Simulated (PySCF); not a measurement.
# isobutaneboronic acid (C4H11BO2): runs on many settings, part 2 of 2

PySCF 2.14.0. Atoms count from 0.

### 4 Nuclear shieldings: B3LYP/pcSseg-1

The job: settings as JSON, then the geometry in Å.

```
{"job": {"kind": "nmr", "xc": "B3LYP", "basis": "pcSseg-1", "pop": false}, "charge": 0, "multiplicity": 1}
C     -0.793450     1.406731    -0.130425
C     -0.707128    -0.091756    -0.409221
C     -2.047077    -0.762712    -0.116062
C      0.417305    -0.723599     0.424139
B      1.877583    -0.184191     0.042856
O      2.811310     0.177296     0.969605
O      2.227279    -0.096897    -1.256359
H     -1.026200     1.585105     0.918028
H      0.154359     1.887499    -0.360209
H     -1.571026     1.865700    -0.736954
H     -0.463139    -0.234727    -1.465903
H     -2.007184    -1.823118    -0.353761
H     -2.839045    -0.309670    -0.708509
H     -2.304407    -0.656109     0.936135
H      0.198496    -0.564410     1.484101
H      0.394777    -1.804125     0.262013
H      2.548222     0.115517     1.885730
H      3.120567     0.219786    -1.396861
```

With the program's defaults for keys left out, this is: GIAO B3LYP/pcSseg-1 NMR shielding, non-relativistic, gas phase.

What it wrote:

```text
coarse grid: 14424 points
cycle   1  E = -334.1762415501  dE =  7.133e-01  |g| = 1.023e+00  |ddm| = 3.513e+00
cycle   2  E = -333.9753660564  dE =  2.009e-01  |g| = 1.467e+00  |ddm| = 1.716e+00
cycle   3  E = -334.3742258234  dE = -3.989e-01  |g| = 1.045e-01  |ddm| = 1.076e+00
cycle   4  E = -334.3761784404  dE = -1.953e-03  |g| = 4.122e-02  |ddm| = 9.989e-02
cycle   5  E = -334.3765732009  dE = -3.948e-04  |g| = 7.137e-03  |ddm| = 3.614e-02
cycle   6  E = -334.3765831520  dE = -9.951e-06  |g| = 2.730e-03  |ddm| = 7.864e-03
final grid: 137552 points
cycle   7  E = -334.4497991310  dE = -5.607e-05  |g| = 8.396e-03  |ddm| = 2.726e-02
cycle   8  E = -334.4497852165  dE =  1.391e-05  |g| = 1.134e-02  |ddm| = 1.593e-02
cycle   9  E = -334.4498165312  dE = -3.131e-05  |g| = 7.840e-04  |ddm| = 9.381e-03
cycle  10  E = -334.4498166238  dE = -9.254e-08  |g| = 3.204e-04  |ddm| = 6.194e-04
cycle  11  E = -334.4498166414  dE = -1.757e-08  |g| = 7.553e-05  |ddm| = 2.397e-04
cycle  12  E = -334.4498166424  dE = -1.036e-09  |g| = 2.560e-05  |ddm| = 6.827e-05
cycle  13  E = -334.4498166425  dE = -1.168e-10  |g| = 5.067e-06  |ddm| = 1.773e-05
converged SCF energy = -334.4498166425

GIAO shielding tensors (ppm)
atom      isotropic    diamagn.    paramagn.     s11        s22        s33       span
  0 C      154.700     248.767     -94.067    139.404    143.171    181.524     42.120
  1 C      150.477     245.373     -94.896    144.889    152.063    154.478      9.589
  2 C      152.769     246.386     -93.617    134.311    141.721    182.275     47.964
  3 C      150.465     254.595    -104.129    134.235    143.141    174.019     39.784
  4 B       67.358     193.818    -126.461     46.576     64.826     90.671     44.094
  5 O      196.526     386.352    -189.826     80.169    241.257    268.152    187.983
  6 O      219.432     387.447    -168.015    118.336    261.783    278.176    159.839
  7 H       31.373      32.497      -1.123     28.808     29.328     35.984      7.176
  8 H       30.711      32.333      -1.622     26.052     30.486     35.595      9.544
  9 H       30.727      31.016      -0.289     26.744     28.061     37.376     10.633
 10 H       29.870      33.266      -3.395     26.087     29.156     34.368      8.281
 11 H       30.680      30.458       0.222     26.682     28.419     36.940     10.258
 12 H       30.681      29.963       0.719     26.552     28.188     37.304     10.753
 13 H       31.176      31.128       0.048     28.233     29.404     35.891      7.658
 14 H       31.887      35.390      -3.504     28.609     31.767     35.283      6.674
 15 H       30.768      33.047      -2.279     26.931     29.697     35.675      8.745
 16 H       27.778      32.859      -5.081     22.178     25.105     36.052     13.874
 17 H       27.848      29.447      -1.599     22.358     23.075     38.111     15.752
```

Run time: 19 s. Hardware: 1 thread of Arm Neoverse V1, shared host; peak memory 0.84 GiB.

Shifts follow as δ = σ(reference) − σ, with reference shieldings (ppm) from runs at the same level and on the same kind of geometry: ¹H TMS 31.83, ¹³C TMS 181.9, ¹⁷O H2O 335.7, ¹¹B BF3·OEt2 97.2. The references are single molecules in the gas phase, so shifts against H2O, NH3, PH3, H3PO4 or CFCl3 are not on the usual liquid scales and can be off by tens of ppm. Atoms listed in one row are averaged.

```csv
atoms,environment,σ (ppm),δ (ppm)
C3,sp3 CH2 bonded to B,150.5,31.5
C1,sp3 CH,150.5,31.4
"C0, C2",methyl carbon,153.7,28.2
"H16, H17",hydrogen on an oxygen bonded to B,27.81,4.02
H10,hydrogen on an sp3 CH,29.87,1.96
"H7, H8, H9, H11, H12, H13",hydrogen on a methyl carbon,30.89,0.94
"H14, H15",hydrogen on an sp3 CH2 bonded to B,31.33,0.50
B4,"boron bonded to C, 2 O",67.4,29.8
"O5, O6","oxygen bonded to B, H",208.0,127.8
```

### 5 Nuclear shieldings: OPBE/3-21G

The job, as its differences from that of step 4:

```diff
@@ -1,2 +1,2 @@
-{"job": {"kind": "nmr", "xc": "B3LYP", "basis": "pcSseg-1", "pop": false}, "charge": 0, "multiplicity": 1}
+{"job": {"kind": "nmr", "xc": "OPBE", "basis": "3-21G", "pop": false, "scf": {"aux": "def2-universal-jkfit"}}, "charge": 0, "multiplicity": 1}
 C     -0.793450     1.406731    -0.130425
```

With the program's defaults for keys left out, this is: GIAO OPBE/3-21G NMR shielding, non-relativistic, gas phase.

What it wrote:

```text
final grid: 137552 points
cycle   1  E = -332.3020157009  dE =  4.107e-01  |g| = 9.124e-01  |ddm| = 3.773e+00
cycle   2  E = -332.0843609834  dE =  2.177e-01  |g| = 1.389e+00  |ddm| = 2.070e+00
cycle   3  E = -332.4675507908  dE = -3.832e-01  |g| = 1.296e-01  |ddm| = 1.254e+00
cycle   4  E = -332.4711726790  dE = -3.622e-03  |g| = 4.745e-02  |ddm| = 1.712e-01
cycle   5  E = -332.4715795338  dE = -4.069e-04  |g| = 1.839e-02  |ddm| = 4.912e-02
cycle   6  E = -332.4716481708  dE = -6.864e-05  |g| = 4.657e-03  |ddm| = 1.970e-02
cycle   7  E = -332.4716529251  dE = -4.754e-06  |g| = 9.727e-04  |ddm| = 5.340e-03
cycle   8  E = -332.4716531466  dE = -2.215e-07  |g| = 2.355e-04  |ddm| = 1.404e-03
cycle   9  E = -332.4716531593  dE = -1.269e-08  |g| = 6.638e-05  |ddm| = 3.248e-04
cycle  10  E = -332.4716531604  dE = -1.136e-09  |g| = 1.002e-05  |ddm| = 9.744e-05
cycle  11  E = -332.4716531605  dE = -3.308e-11  |g| = 3.502e-06  |ddm| = 2.432e-05
converged SCF energy = -332.4716531605

GIAO shielding tensors (ppm)
atom      isotropic    diamagn.    paramagn.     s11        s22        s33       span
  0 C      184.914     248.285     -63.371    171.550    176.569    206.625     35.074
  1 C      182.580     237.068     -54.488    175.245    182.858    189.636     14.391
  2 C      183.822     247.839     -64.017    168.962    175.093    207.412     38.450
  3 C      183.722     249.970     -66.248    171.693    176.061    203.413     31.721
  4 B      100.653     192.029     -91.376     84.739     98.341    118.880     34.141
  5 O      225.793     395.705    -169.912    120.508    275.006    281.866    161.358
  6 O      247.114     384.828    -137.715    160.217    270.224    310.900    150.683
  7 H       32.477      31.636       0.842     29.632     30.191     37.610      7.978
  8 H       31.945      30.681       1.265     26.759     31.790     37.287     10.528
  9 H       31.973      32.394      -0.421     27.459     29.270     39.190     11.730
 10 H       30.865      31.600      -0.734     26.349     29.889     36.358     10.009
 11 H       31.939      31.295       0.644     27.468     29.628     38.721     11.252
 12 H       31.926      31.978      -0.052     27.280     29.374     39.125     11.846
 13 H       32.266      31.134       1.132     28.938     30.315     37.546      8.608
 14 H       33.080      33.442      -0.362     29.297     32.727     37.214      7.917
 15 H       31.918      32.593      -0.674     27.138     30.833     37.784     10.646
 16 H       29.234      31.802      -2.568     24.703     26.474     36.525     11.822
 17 H       29.343      27.746       1.597     23.969     25.056     39.003     15.034
```

Run time: 9.8 s. Hardware: 1 thread of Arm Neoverse V1, shared host.

This run: σ C1 182.6, C3 183.7, C0 184.4, B4 100.7, H16 29.29, H10 30.87 ppm (means over like atoms).

### 6 Spin-spin couplings: PBE0/IGLO-II

The job, as its differences from that of step 5:

```diff
@@ -1,2 +1,2 @@
-{"job": {"kind": "nmr", "xc": "OPBE", "basis": "3-21G", "pop": false, "scf": {"aux": "def2-universal-jkfit"}}, "charge": 0, "multiplicity": 1}
+{"job": {"kind": "j", "xc": "PBE0", "basis": "IGLO-II", "scf": {"conv": 1e-06}}, "charge": 0, "multiplicity": 1}
 C     -0.793450     1.406731    -0.130425
```

Method: PBE0/IGLO-II indirect spin-spin coupling, non-relativistic, gas phase.

What it wrote:

```text
final grid: 137552 points
cycle   1  E = -334.0075989875  dE =  7.339e-01  |g| = 9.402e-01  |ddm| = 2.963e+00
cycle   2  E = -333.8819259224  dE =  1.257e-01  |g| = 1.278e+00  |ddm| = 1.391e+00
cycle   3  E = -334.1730752271  dE = -2.911e-01  |g| = 8.637e-02  |ddm| = 8.524e-01
cycle   4  E = -334.1742950884  dE = -1.220e-03  |g| = 4.140e-02  |ddm| = 7.688e-02
cycle   5  E = -334.1746824676  dE = -3.874e-04  |g| = 5.554e-03  |ddm| = 2.991e-02
cycle   6  E = -334.1746883383  dE = -5.871e-06  |g| = 2.087e-03  |ddm| = 5.654e-03
cycle   7  E = -334.1746892689  dE = -9.306e-07  |g| = 4.435e-04  |ddm| = 1.555e-03
converged SCF energy = -334.1746892689

Indirect spin-spin couplings (Hz)
  i      j    bonds     total        FC       PSO       DSO        SD
  0 C    1 C    1     32.005    32.251    -0.467     0.221         -
  0 C    2 C    2      0.462     0.676    -0.218     0.005         -
  0 C    3 C    2      1.051     1.253    -0.229     0.026         -
  0 C    4 B    3      0.760     0.746    -0.039     0.070    -0.017
  0 C    7 H    1    115.613   113.943     0.904     0.766         -
  0 C    8 H    1    114.795   113.129     0.888     0.778         -
  0 C    9 H    1    116.330   114.694     0.913     0.723         -
  0 C   10 H    2     -3.658    -3.609     0.036    -0.084         -
  0 C   11 H    3     10.060    10.126     0.379    -0.444         -
  0 C   12 H    3      2.337     2.361    -0.048     0.025         -
  0 C   13 H    3      2.726     2.756    -0.037     0.007         -
  0 C   14 H    3      3.199     3.213    -0.091     0.077         -
  0 C   15 H    3     10.236    10.301     0.355    -0.420         -
  1 C    2 C    1     32.402    32.668    -0.480     0.214         -
  1 C    3 C    1     29.109    29.319    -0.460     0.250         -
  1 C    4 B    2     -2.103    -2.000    -0.152     0.097    -0.049
  1 C    5 O    3     -0.111    -0.140     0.007     0.022         -
  1 C    6 O    3     -0.506    -0.573     0.090    -0.023         -
  1 C    7 H    2     -5.003    -5.053     0.106    -0.057         -
  1 C    8 H    2     -3.988    -3.991     0.034    -0.032         -
  1 C    9 H    2     -3.849    -3.855     0.085    -0.079         -
  1 C   10 H    1    123.077   121.653     0.273     1.150         -
  1 C   11 H    2     -4.021    -4.012     0.076    -0.084         -
  1 C   12 H    2     -3.728    -3.740     0.099    -0.087         -
  1 C   13 H    2     -5.187    -5.228     0.114    -0.073         -
  1 C   14 H    2     -5.004    -5.109     0.075     0.029         -
  1 C   15 H    2     -5.608    -5.648     0.014     0.026         -
  2 C    3 C    2     -0.745    -0.487    -0.276     0.018         -
  2 C    4 B    3      6.304     6.240     0.076    -0.042     0.031
  2 C    7 H    3      2.936     2.966    -0.040     0.010         -
  2 C    8 H    3     10.187    10.251     0.369    -0.433         -
  2 C    9 H    3      2.125     2.149    -0.035     0.011         -
  2 C   10 H    2     -3.090    -3.017     0.039    -0.113         -
  2 C   11 H    1    115.761   114.119     0.942     0.700         -
  2 C   12 H    1    114.621   112.966     0.959     0.696         -
  2 C   13 H    1    115.975   114.326     0.921     0.729         -
  2 C   14 H    3      2.565     2.596    -0.078     0.046         -
  2 C   15 H    3      3.344     3.360    -0.111     0.095         -
  3 C    4 B    1     68.059    68.542    -1.255     0.361     0.412
  3 C    5 O    2      0.495    -0.164     0.655     0.004         -
  3 C    6 O    2    -12.340   -12.612     0.282    -0.010         -
  3 C    7 H    3      3.000     3.002    -0.084     0.081         -
  3 C    8 H    3      2.292     2.323    -0.136     0.106         -
  3 C    9 H    3     10.797    10.857     0.341    -0.401         -
  3 C   10 H    2     -2.933    -2.949     0.002     0.014         -
  3 C   11 H    3      1.945     1.973    -0.087     0.059         -
  3 C   12 H    3      8.970     9.041     0.331    -0.403         -
  3 C   13 H    3      2.712     2.733    -0.088     0.067         -
  3 C   14 H    1    109.957   107.897     1.067     0.993         -
  3 C   15 H    1    107.522   105.483     1.078     0.961         -
  3 C   16 H    3      1.044     1.105    -0.183     0.122         -
  3 C   17 H    3      5.984     6.086     0.502    -0.603         -
  4 B    5 O    1     -9.400   -14.121     4.989    -0.146    -0.122
  4 B    6 O    1     -8.912   -13.463     4.888    -0.147    -0.190
  4 B   10 H    3      2.070     2.168    -0.376     0.288    -0.010
  4 B   12 H    4      1.958     1.951     0.272    -0.271     0.006
  4 B   14 H    2     -6.067    -5.947    -0.330     0.150     0.060
  4 B   15 H    2     -6.908    -7.091    -0.189     0.218     0.153
  4 B   16 H    2     -0.435     0.840    -0.311    -0.900    -0.065
  4 B   17 H    2     -4.987    -3.720    -0.290    -0.888    -0.090
  5 O   12 H    5     -0.155    -0.144    -0.138     0.127         -
  5 O   14 H    3     -0.075    -0.192     0.128    -0.011         -
  5 O   15 H    3     -0.599    -0.649    -0.081     0.132         -
  5 O   16 H    1    -82.390   -70.901   -11.112    -0.376         -
  5 O   17 H    3     -1.575    -2.094     0.578    -0.060         -
  6 O   13 H    5     -0.396    -0.410    -0.101     0.115         -
  6 O   14 H    3     -4.661    -4.737    -0.139     0.215         -
  6 O   15 H    3      0.491     0.469    -0.003     0.025         -
  6 O   16 H    3     -1.648    -1.974    -0.127     0.453         -
  6 O   17 H    1    -75.634   -64.095   -11.139    -0.401         -
  7 H    8 H    2    -12.869   -12.875     2.244    -2.238         -
  7 H    9 H    2    -13.132   -13.116     2.365    -2.380         -
  7 H   10 H    3     11.354    11.540     2.481    -2.667         -
  7 H   11 H    4     -0.330    -0.204     1.445    -1.571         -
  7 H   12 H    4     -0.355    -0.232     0.388    -0.511         -
  7 H   13 H    4     -0.188    -0.252    -1.216     1.281         -
  7 H   15 H    4     -0.331    -0.219     1.306    -1.418         -
  8 H    9 H    2    -13.512   -13.498     2.346    -2.360         -
  8 H   10 H    3      3.118     3.205    -0.054    -0.034         -
  8 H   11 H    4      2.745     2.859     1.641    -1.755         -
  8 H   13 H    4     -0.340    -0.219     1.391    -1.513         -
  8 H   14 H    4     -0.316    -0.217     0.204    -0.303         -
  9 H   10 H    3      3.187     3.287     0.113    -0.213         -
  9 H   13 H    4     -0.356    -0.229     0.453    -0.580         -
  9 H   14 H    4     -0.239    -0.126     1.350    -1.463         -
  9 H   15 H    4      2.601     2.712     1.628    -1.740         -
 10 H   11 H    3      3.291     3.385     0.097    -0.192         -
 10 H   12 H    3      2.893     3.002     0.181    -0.290         -
 10 H   13 H    3     11.545    11.736     2.508    -2.699         -
 10 H   14 H    3     10.530    10.691     2.386    -2.547         -
 10 H   15 H    3      2.617     2.684     0.017    -0.084         -
 11 H   12 H    2    -13.464   -13.431     2.486    -2.520         -
 11 H   13 H    2    -13.085   -13.062     2.425    -2.447         -
 11 H   14 H    4     -0.345    -0.231     0.365    -0.479         -
 12 H   13 H    2    -13.224   -13.200     2.422    -2.446         -
 12 H   14 H    4     -0.364    -0.246     1.332    -1.450         -
 12 H   15 H    4      0.328     0.439     1.325    -1.436         -
 13 H   14 H    4     -0.153    -0.241    -1.387     1.475         -
 13 H   15 H    4     -0.317    -0.219     0.123    -0.221         -
 14 H   15 H    2    -14.827   -14.977     1.801    -1.651         -
 14 H   16 H    4     -0.195    -0.276    -1.995     2.076         -
 14 H   17 H    4      1.558     1.774     1.940    -2.155         -
 15 H   16 H    4     -0.446    -0.320     0.503    -0.629         -
 15 H   17 H    4     -0.926    -0.745     1.919    -2.100         -
 16 H   17 H    4     -0.559    -0.179     2.757    -3.137         -
```

Run time: 39 s. Hardware: 1 thread of Arm Neoverse V1, shared host; peak memory 0.91 GiB.

This run: J(C1,H10) 123.1 Hz, J(C0,H7) 115.5 Hz, J(C3,H14) 108.7 Hz (means over like pairs).

### 7 Comparing the runs: spin-spin couplings

Couplings (Hz), each a mean over the pairs like the one named, with basis size and wall time:

```csv
run,C1–H10,C0–H7,C3–H14,O5–H16,C3–B4,C0–C1,C1–C3,functions,time
PBE0/6-31++G**,152.7,139.0,136.5,-96.3,87.8,48.3,46.9,192,42 s
PBE0/6-31G*,151.4,137.8,135.2,-80.9,83.9,46.8,45.3,120,21 s
PBE0/IGLO-II,123.1,115.5,108.7,-79.0,68.1,32.2,29.1,220,39 s
```

### 8 Side by side: NMR shifts

Shifts (ppm) of some atoms, chosen among heavy atoms and hydrogens apart, means over like atoms, with basis size and wall time:

```csv
run,C3,C1,C0,H10,H7,H14,O5,functions,time
B3LYP/pcSseg-1,31.5,31.4,28.2,1.96,0.94,0.50,127.8,174,19 s
OPBE/3-21G,25.6,26.7,24.9,2.37,1.15,0.74,90.2,85,9.8 s
```

### 9 Summary of results

The summary covers parts 1 to 2.

```
                                                                quantity                       value
                          largest coupling of the table (PBE0/6-31++G**)    ¹J(C,H) C1–H10, 152.7 Hz
¹³C shifts against TMS (B3LYP/pcSseg-1, means over atoms taken as alike)        31.5, 31.4, 28.2 ppm
 ¹H shifts against TMS (B3LYP/pcSseg-1, means over atoms taken as alike)  4.02, 1.96, 0.94, 0.50 ppm
                            ¹¹B shifts against BF3·OEt2 (B3LYP/pcSseg-1)                    29.8 ppm
¹⁷O shifts against H2O (B3LYP/pcSseg-1, means over atoms taken as alike)                   127.8 ppm
                                range of J(C1,H10), mean over like pairs           123.1 to 152.7 Hz
                                                range of the shift of O5           90.2 to 127.8 ppm
```

Single values in the summary come from the first run of each kind that ended normally (PBE0/6-31++G**; B3LYP/pcSseg-1), which need not be the best level. Of the pairs tabulated at PBE0/6-31++G**, C1–H10 couples most strongly (152.7 Hz; Fermi contact 151.1 Hz). Couplings across rotatable bonds belong to this one conformer; where others are populated, the observed values are averages, and the simulated multiplets take (2 J gauche + J anti)/3 across rotating chain bonds. At B3LYP/pcSseg-1: The widest tensor belongs to O5, O6: span 174 ppm, with a paramagnetic part of -179 ppm. The coupling C1–H10, as a mean over pairs of its kind, runs from 123.1 Hz (PBE0/IGLO-II) to 152.7 Hz (PBE0/6-31++G**). Among the atoms with a shift in every run: Across the 2 runs the shift of O5 (with its like atoms) moves most, between 90.2 (OPBE/3-21G) and 127.8 ppm (B3LYP/pcSseg-1). Couplings from bases without tight functions are rough.
